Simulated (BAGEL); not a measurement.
# C2H7BO (SMILES CBOC), step by step

Wanted: a single-point energy (HF/cc-pVDZ), then the energy (NEVPT2(2,2)/cc-pVDZ) of C2H7BO. 

Program for the calculation: BAGEL 1.2.2.

1 further run of the same task is left out (set aside as unsound or not needed).

## Step 1: The structure to begin with

C2H7BO: 11 atoms, total charge 0, spin state singlet. As SMILES, `CBOC`. The C1–B2 distance was set to 3.589 Å, away from the relaxed value. At this shape a bond of the SMILES string is far longer than usual.

Bond lengths: B2–O3 1.348 Å, O3–C4 1.411 Å, C1–H5 1.091 Å, C1–H6 1.096 Å, C1–H7 1.096 Å, B2–H8 1.208 Å, C4–H9 1.092 Å, C4–H10 1.094 Å, C4–H11 1.092 Å. Some angles: B2–O3–C4 122.3°, O3–B2–H8 118.4°, O3–C4–H9 109.0°, O3–C4–H10 111.4°, O3–C4–H11 109.1°, H9–C4–H10 109.4°, H9–C4–H11 108.6°, H10–C4–H11 109.4°, H5–C1–H6 108.8°, H5–C1–H7 108.7°.

## Step 2: A single-point energy at HF/cc-pVDZ (density fitting with svp-jkfit) (run 1)

File input.json:

```json
{ "bagel": [

{
  "title": "molecule",
  "basis": "cc-pvdz.json",
  "df_basis": "svp-jkfit",
  "angstrom": false,
  "geometry": [
    { "atom": "C", "xyz": [ -4.60935760,  5.32377801, -2.21674701 ] },
    { "atom": "B", "xyz": [ -0.82146395,  0.39060639,  0.48584859 ] },
    { "atom": "O", "xyz": [  1.18410239, -0.50474585, -0.80351155 ] },
    { "atom": "C", "xyz": [  2.74841768, -2.43717978,  0.15854802 ] },
    { "atom": "H", "xyz": [ -3.96647277,  5.91960866, -4.08360745 ] },
    { "atom": "H", "xyz": [ -6.58449935,  4.71830976, -2.35450804 ] },
    { "atom": "H", "xyz": [ -4.62731000,  6.97331995, -0.96461448 ] },
    { "atom": "H", "xyz": [ -1.28255712, -0.50682455,  2.53374479 ] },
    { "atom": "H", "xyz": [  2.73329987, -4.03078582, -1.15292191 ] },
    { "atom": "H", "xyz": [  2.10477696, -3.07288365,  2.01709367 ] },
    { "atom": "H", "xyz": [  4.68047367, -1.72758762,  0.30934817 ] }
  ]
},
{ "title": "hf" },
{ "title": "print", "file": "orbitals.molden", "orbitals": true }

]}
```

The basis set cc-pVDZ is read from a file made from the Basis Set Exchange's data (not shown).

Launch:

```
$ BAGEL_NUM_THREADS=1 BAGEL input.json > input.out
```

The program printed:

```text
* using 1 threads per process

  ===============================================================
  ===============================================================

  *** Geometry ***

  { "atom" : "C", "xyz" : [     -4.609358,      5.323778,     -2.216747 ] },
  { "atom" : "B", "xyz" : [     -0.821464,      0.390606,      0.485849 ] },
  { "atom" : "O", "xyz" : [      1.184102,     -0.504746,     -0.803512 ] },
  { "atom" : "C", "xyz" : [      2.748418,     -2.437180,      0.158548 ] },
  { "atom" : "H", "xyz" : [     -3.966473,      5.919609,     -4.083607 ] },
  { "atom" : "H", "xyz" : [     -6.584499,      4.718310,     -2.354508 ] },
  { "atom" : "H", "xyz" : [     -4.627310,      6.973320,     -0.964614 ] },
  { "atom" : "H", "xyz" : [     -1.282557,     -0.506825,      2.533745 ] },
  { "atom" : "H", "xyz" : [      2.733300,     -4.030786,     -1.152922 ] },
  { "atom" : "H", "xyz" : [      2.104777,     -3.072884,      2.017094 ] },
  { "atom" : "H", "xyz" : [      4.680474,     -1.727588,      0.309348 ] },

  Number of auxiliary basis functions:      428

  Since a DF basis is specified, we compute 2- and 3-index integrals:
    o Being stored without compression. Storage requirement is 0.028 GB

  Number of basis functions:       91
  Number of electrons      :       32

    * METHOD: MOLECULE                             0.20

  *** RHF ***

  === Nuclear Repulsion ===
    97.0519577682

      * DIIS with orbital gradients will be used.

  === RHF iteration (cc-pvdz.json) ===
      0       -178.79510114          0.01901015           0.05
      1       -178.78355237          0.02211144           0.05
      2       -179.14835767          0.00339746           0.04
      3       -179.15926370          0.00187948           0.05
      4       -179.16220378          0.00052952           0.05
      5       -179.16255713          0.00026132           0.05
      6       -179.16261604          0.00010085           0.04
      7       -179.16262610          0.00002475           0.05
      8       -179.16262660          0.00000705           0.04
      9       -179.16262665          0.00000224           0.05
     10       -179.16262666          0.00000027           0.04
     11       -179.16262666          0.00000007           0.05
     12       -179.16262666          0.00000002           0.05
     13       -179.16262666          0.00000001           0.04
    * SCF iteration converged.

    * Permanent dipole moment:
           (   -0.914383,     1.165960,    -0.619775) a.u.

    * METHOD: HF                                   0.78

    * METHOD: PRINT                                0.02

  ===============================================================
```

It took 1.1 s on 1 thread of Arm Neoverse V1, shared host; peak memory 0.15 GiB.

## Step 3: A single-point energy at NEVPT2(2,2)/cc-pVDZ (density fitting with svp-jkfit) (run 2)

File input.json:

```json
{ "bagel" : [

{
  "title" : "molecule",
  "basis" : "cc-pvdz.json",
  "df_basis" : "svp-jkfit",
  "angstrom" : "false",
  "geometry" : [
    { "atom" : "C", "xyz" : [    -4.60935760,     5.32377801,    -2.21674701 ] },
    { "atom" : "B", "xyz" : [    -0.82146395,     0.39060639,     0.48584859 ] },
    { "atom" : "O", "xyz" : [     1.18410239,    -0.50474585,    -0.80351155 ] },
    { "atom" : "C", "xyz" : [     2.74841768,    -2.43717978,     0.15854802 ] },
    { "atom" : "H", "xyz" : [    -3.96647277,     5.91960866,    -4.08360745 ] },
    { "atom" : "H", "xyz" : [    -6.58449935,     4.71830976,    -2.35450804 ] },
    { "atom" : "H", "xyz" : [    -4.62731000,     6.97331995,    -0.96461448 ] },
    { "atom" : "H", "xyz" : [    -1.28255712,    -0.50682455,     2.53374479 ] },
    { "atom" : "H", "xyz" : [     2.73329987,    -4.03078582,    -1.15292191 ] },
    { "atom" : "H", "xyz" : [     2.10477696,    -3.07288365,     2.01709367 ] },
    { "atom" : "H", "xyz" : [     4.68047367,    -1.72758762,     0.30934817 ] }
  ]
},

{ "title" : "hf" },

{ "title" : "casscf", "nstate" : 1, "nact" : 2, "nclosed" : 15, "active" : [16, 17], "maxiter" : 200, "natocc" : "true" },

{ "title" : "nevpt2", "nstate" : 1, "nact" : 2, "nclosed" : 15, "active" : [16, 17], "maxiter" : 200, "natocc" : "true", "ncore" : 4 },

{ "title" : "print", "file" : "orbitals.molden", "orbitals" : "true" }

]}
```

The basis set cc-pVDZ is read from a file made from the Basis Set Exchange's data (not shown).

Launch:

```
$ BAGEL_NUM_THREADS=1 BAGEL input.json > input.out
```

The program printed:

```text
* using 1 threads per process

  ===============================================================
  ===============================================================

  *** Geometry ***

  { "atom" : "C", "xyz" : [     -4.609358,      5.323778,     -2.216747 ] },
  { "atom" : "B", "xyz" : [     -0.821464,      0.390606,      0.485849 ] },
  { "atom" : "O", "xyz" : [      1.184102,     -0.504746,     -0.803512 ] },
  { "atom" : "C", "xyz" : [      2.748418,     -2.437180,      0.158548 ] },
  { "atom" : "H", "xyz" : [     -3.966473,      5.919609,     -4.083607 ] },
  { "atom" : "H", "xyz" : [     -6.584499,      4.718310,     -2.354508 ] },
  { "atom" : "H", "xyz" : [     -4.627310,      6.973320,     -0.964614 ] },
  { "atom" : "H", "xyz" : [     -1.282557,     -0.506825,      2.533745 ] },
  { "atom" : "H", "xyz" : [      2.733300,     -4.030786,     -1.152922 ] },
  { "atom" : "H", "xyz" : [      2.104777,     -3.072884,      2.017094 ] },
  { "atom" : "H", "xyz" : [      4.680474,     -1.727588,      0.309348 ] },

  Number of auxiliary basis functions:      428

  Since a DF basis is specified, we compute 2- and 3-index integrals:
    o Being stored without compression. Storage requirement is 0.028 GB

  Number of basis functions:       91
  Number of electrons      :       32

    * METHOD: MOLECULE                             0.20

  *** RHF ***

  === Nuclear Repulsion ===
    97.0519577682

      * DIIS with orbital gradients will be used.

  === RHF iteration (cc-pvdz.json) ===
      0       -178.79510114          0.01901015           0.05
      1       -178.78355237          0.02211144           0.05
      2       -179.14835767          0.00339746           0.04
      3       -179.15926370          0.00187948           0.04
      4       -179.16220378          0.00052952           0.05
      5       -179.16255713          0.00026132           0.04
      6       -179.16261604          0.00010085           0.05
      7       -179.16262610          0.00002475           0.05
      8       -179.16262660          0.00000705           0.05
      9       -179.16262665          0.00000224           0.04
     10       -179.16262666          0.00000027           0.04
     11       -179.16262666          0.00000007           0.04
     12       -179.16262666          0.00000002           0.04
     13       -179.16262666          0.00000001           0.05
    * SCF iteration converged.

    * Permanent dipole moment:
           (   -0.914383,     1.165960,    -0.619775) a.u.

    * METHOD: HF                                   0.77

  ---------------------------
      CASSCF calculation
  ---------------------------

    ==== Active orbitals : =====
         Orbital 16
         Orbital 17
    ============================

    * nstate   :      1
    * nclosed  :     15
    * nact     :      2
    * nvirt    :     74
  === CASSCF iteration (cc-pvdz.json) ===

    * Using the second-order algorithm

      0  0      -179.24322175     6.30e-03      0.02

      1  0      -179.26506626     6.01e-04      0.25

      2  0      -179.26523385     1.09e-04      0.25

      3  0      -179.26523836     2.18e-05      0.25

      4  0      -179.26523854     4.58e-06      0.26

      5  0      -179.26523854     9.82e-07      0.26

      6  0      -179.26523854     2.12e-07      0.26

      7  0      -179.26523854     4.60e-08      0.25

      8  0      -179.26523854     1.00e-08      0.20

      9  0      -179.26523854     2.17e-09      0.19

    * Second-order optimization converged. *

     guess   0:   closed 1.                   open ..

  === FCI iteration ===

      0  0      -179.14558523     8.94e-02      0.00
      1  0      -179.26225396     1.62e-02      0.00
      2  0 *    -179.26523854     1.46e-15      0.00

     * ci vector, state   0, <S^2> = 0.0000
       2.     0.8292277351
       .2    -0.5589108725

    * METHOD: CASSCF                               2.30

    * freezing 4 orbitals

  === DF-NEVPT2 calculation ===

    * 3-index integral transformation done
    * assembly done

      NEVPT2 correlation energy:   -0.5237757611      0.24

          (+0)     -0.4612249849
          (+0)'    -0.0091731477
          (+1)     -0.0115131224
          (+1)'    -0.0000000000
          (+2)     -0.0001089660
          (-1)     -0.0413589271
          (-1)'     0.0000000000
          (-2)     -0.0003966130

      NEVPT2 total energy:       -179.7890143045

    * METHOD: NEVPT2                               0.35

    * METHOD: PRINT                                0.02

  ===============================================================
```

It took 3.9 s on 1 thread of Arm Neoverse V1, shared host; peak memory 0.15 GiB.

## Step 4: Results

```
                                quantity          value
         run 1, HF/cc-pVDZ: total energy  -179.16263 Eh
        run 1, HF/cc-pVDZ: dipole moment         4.08 D
          run 1, HF/cc-pVDZ: HOMO energy       -6.52 eV
          run 1, HF/cc-pVDZ: LUMO energy        0.40 eV
        run 1, HF/cc-pVDZ: HOMO–LUMO gap        6.92 eV
run 2, NEVPT2(2,2)/cc-pVDZ: total energy  -179.78901 Eh
```
